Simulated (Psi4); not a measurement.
**TPSS/def2-QZVP (density fitting, core potential, sweep point 5) run of CH3NSn (SMILES N#[C][SnH3])**

Aim: the energy change on altering one bond length of CH3NSn at TPSS/def2-QZVP (density fitting, core potential, sweep point 5), from 2 runs. 

Program for the calculation: Psi4 1.11.

### Step 1. Starting point

CH3NSn has 6 atoms, charge 0, and is taken as a singlet. As SMILES, `N#[C][SnH3]`. Geometry: relaxed at PBE0-D4/def2-TZVP.

Bond lengths: N1–C2 1.152 Å, C2–Sn3 2.112 Å, Sn3–H4 1.695 Å, Sn3–H5 1.695 Å, Sn3–H6 1.695 Å. Angles: N1–C2–Sn3 179.8°, C2–Sn3–H4 106.1°, C2–Sn3–H5 106.0°, C2–Sn3–H6 106.1°, H4–Sn3–H5 112.7°, H4–Sn3–H6 112.6°, H5–Sn3–H6 112.6°.

### Step 2. A single-point energy at TPSS/def2-QZVP (density fitting, core potential, sweep point 5)

Contents of input.inp:

```
memory 1600 mb

molecule m {
  0 1
  N      2.057000    -0.924700     1.310700
  C      1.149600    -0.518100     0.728500
  Sn    -0.513900     0.221600    -0.342800
  H     -0.145000     1.830100    -0.731400
  H     -0.663700    -0.763700    -1.714300
  H     -1.841900     0.090700     0.703000
  symmetry c1
}

set basis def2-QZVP
set puream true
set scf_type df
set dft_radial_points 99
set dft_spherical_points 590

result = energy('tpss')
```

Started as:

```bash
psi4 input.inp input.out -n 1
```

input.out:

```text
[...]
    !!!  WARNING: ECP capability is in beta. Please check occupations closely.  !!!
[...]
  Running in c1 symmetry.
[...]
  Nuclear repulsion =  104.330604119022212
[...]
  Multiplicity = 1
[...]
  Nalpha       = 19
  Nbeta        = 19
[...]
    Number of basis functions: 286
[...]
   @DF-RKS iter   1:  -308.49311916796228   -1.13473e+00   3.26735e-03 ADIIS/DIIS
[...]
   @DF-RKS iter   9:  -308.89538885024433   -2.66927e-07   3.66476e-07 DIIS
[...]
    Orbital Energies [Eh]
    ---------------------
    Doubly Occupied:
       1A    -14.100347     2A    -10.008005     3A     -4.960175
       4A     -3.333743     5A     -3.330686     6A     -3.330685
       7A     -0.980184     8A     -0.977039     9A     -0.977039
      10A     -0.973539    11A     -0.973538    12A     -0.838218
      13A     -0.536350    14A     -0.402829    15A     -0.340011
      16A     -0.339996    17A     -0.309720    18A     -0.305965
      19A     -0.305956
[...]
  @DF-RKS Final Energy:  -308.89538885024433
   => Energetics <=
    Nuclear Repulsion Energy =            104.3306041190222118
    One-Electron Energy =                -710.4064041568948369
    Two-Electron Energy =                 328.5314855448298204
    DFT Exchange-Correlation Energy =     -31.3510743572015826
    Empirical Dispersion Energy =           0.0000000000000000
    VV10 Nonlocal Energy =                  0.0000000000000000
    Total Energy =                       -308.8953888502443306
[...]
 Multipole Moments:
 ------------------------------------------------------------------------------------
     Multipole            Electronic (a.u.)      Nuclear  (a.u.)        Total (a.u.)
 ------------------------------------------------------------------------------------
 L = 1.  Multiply by 2.5417464519 to convert [e a0] to [Debye]
 Dipole X            :        -25.6228800           24.3291123           -1.2937676
 Dipole Y            :         11.4166613          -10.8395568            0.5771045
 Dipole Z            :        -16.4858336           15.6537593           -0.8320743
 Magnitude           :                                                    1.6429339
[...]
```

Run time: 94 s. Hardware: 1 thread of AMD EPYC 7B13 (Zen 3), shared host; peak memory 1.3 GiB.

### Step 3. The distorted shape

Contents of input.in:

```
memory 1600 mb

molecule geom {
  0 1
  N      3.119370    -0.819983     0.474084
  C      2.211970    -0.413383    -0.108116
  Sn     0.548470     0.326317    -1.179416
  H      0.917370     1.934817    -1.568016
  H      0.398670    -0.658983    -2.550916
  H     -1.841900     0.090700     0.703000
  symmetry c1
}

set globals {
  basis def2-QZVP
  puream true
  scf_type df
  dft_radial_points 99
  dft_spherical_points 590
}

energy("tpss")
```

Started as:

```bash
psi4 -n 1 input.in input.out
```

input.out:

```text
[...]
    !!!  WARNING: ECP capability is in beta. Please check occupations closely.  !!!
[...]
  Running in c1 symmetry.
[...]
  Nuclear repulsion =  100.713717068760801
[...]
  Multiplicity = 1
[...]
  Nalpha       = 19
  Nbeta        = 19
[...]
    Number of basis functions: 286
[...]
   @DF-RKS iter   1:  -307.97310628040310   -6.98197e-01   3.72740e-03 ADIIS/DIIS
[...]
   @DF-RKS iter  11:  -308.78375085602312   -6.43495e-07   9.24775e-07 DIIS
[...]
    Orbital Energies [Eh]
    ---------------------
    Doubly Occupied:
       1A    -14.113925     2A    -10.021460     3A     -4.983757
       4A     -3.357760     5A     -3.355098     6A     -3.352618
       7A     -1.001613     8A     -0.999066     9A     -0.999041
      10A     -0.995897    11A     -0.995745    12A     -0.850978
      13A     -0.540719    14A     -0.410492    15A     -0.354895
      16A     -0.328869    17A     -0.321406    18A     -0.318576
      19A     -0.250015
[...]
  @DF-RKS Final Energy:  -308.78375085602312
   => Energetics <=
    Nuclear Repulsion Energy =            100.7137170687608005
    One-Electron Energy =                -702.5879103817676423
    Two-Electron Energy =                 324.3041629910801475
    DFT Exchange-Correlation Energy =     -31.2137205340964741
    Empirical Dispersion Energy =           0.0000000000000000
    VV10 Nonlocal Energy =                  0.0000000000000000
    Total Energy =                       -308.7837508560231186
[...]
 Multipole Moments:
 ------------------------------------------------------------------------------------
     Multipole            Electronic (a.u.)      Nuclear  (a.u.)        Total (a.u.)
 ------------------------------------------------------------------------------------
 L = 1.  Multiply by 2.5417464519 to convert [e a0] to [Debye]
 Dipole X            :        -23.5134058           22.8377797           -0.6756261
 Dipole Y            :         11.5746813          -10.9865563            0.5881250
 Dipole Z            :        -18.0160162           16.8281833           -1.1878329
 Magnitude           :                                                    1.4877192
[...]
```

Wall time 1.7 min (1 thread of AMD EPYC 7B13 (Zen 3), shared host); peak memory 1.2 GiB.

### Step 4. Results

Level: TPSS/def2-QZVP (density fitting, core potential, sweep point 5).

```
                                                          quantity          value
                                         first shape: total energy  -308.89539 Eh
                                        first shape: dipole moment         4.18 D
                                          first shape: HOMO energy       -8.33 eV
                                          first shape: LUMO energy       -1.14 eV
                                        first shape: HOMO–LUMO gap        7.19 eV
                                     distorted shape: total energy  -308.78375 Eh
                                    distorted shape: dipole moment         3.78 D
                                      distorted shape: HOMO energy       -6.80 eV
                                      distorted shape: LUMO energy       -4.76 eV
                                    distorted shape: HOMO–LUMO gap        2.04 eV
energy change with the Sn3–H6 bond stretched from 1.695 to 3.052 Å       3.038 eV
```

What this shows: One bond (distorted shape) is far stretched, which a spin-restricted single reference describes badly; a broken-symmetry solution may lie lower. With the Sn3–H6 bond stretched from 1.695 to 3.052 Å the energy rises by 3.04 eV (293 kJ/mol). The first shape isn't relaxed at this level, so the change isn't measured from a minimum. A restricted reference can't describe the breaking bond well at this length.
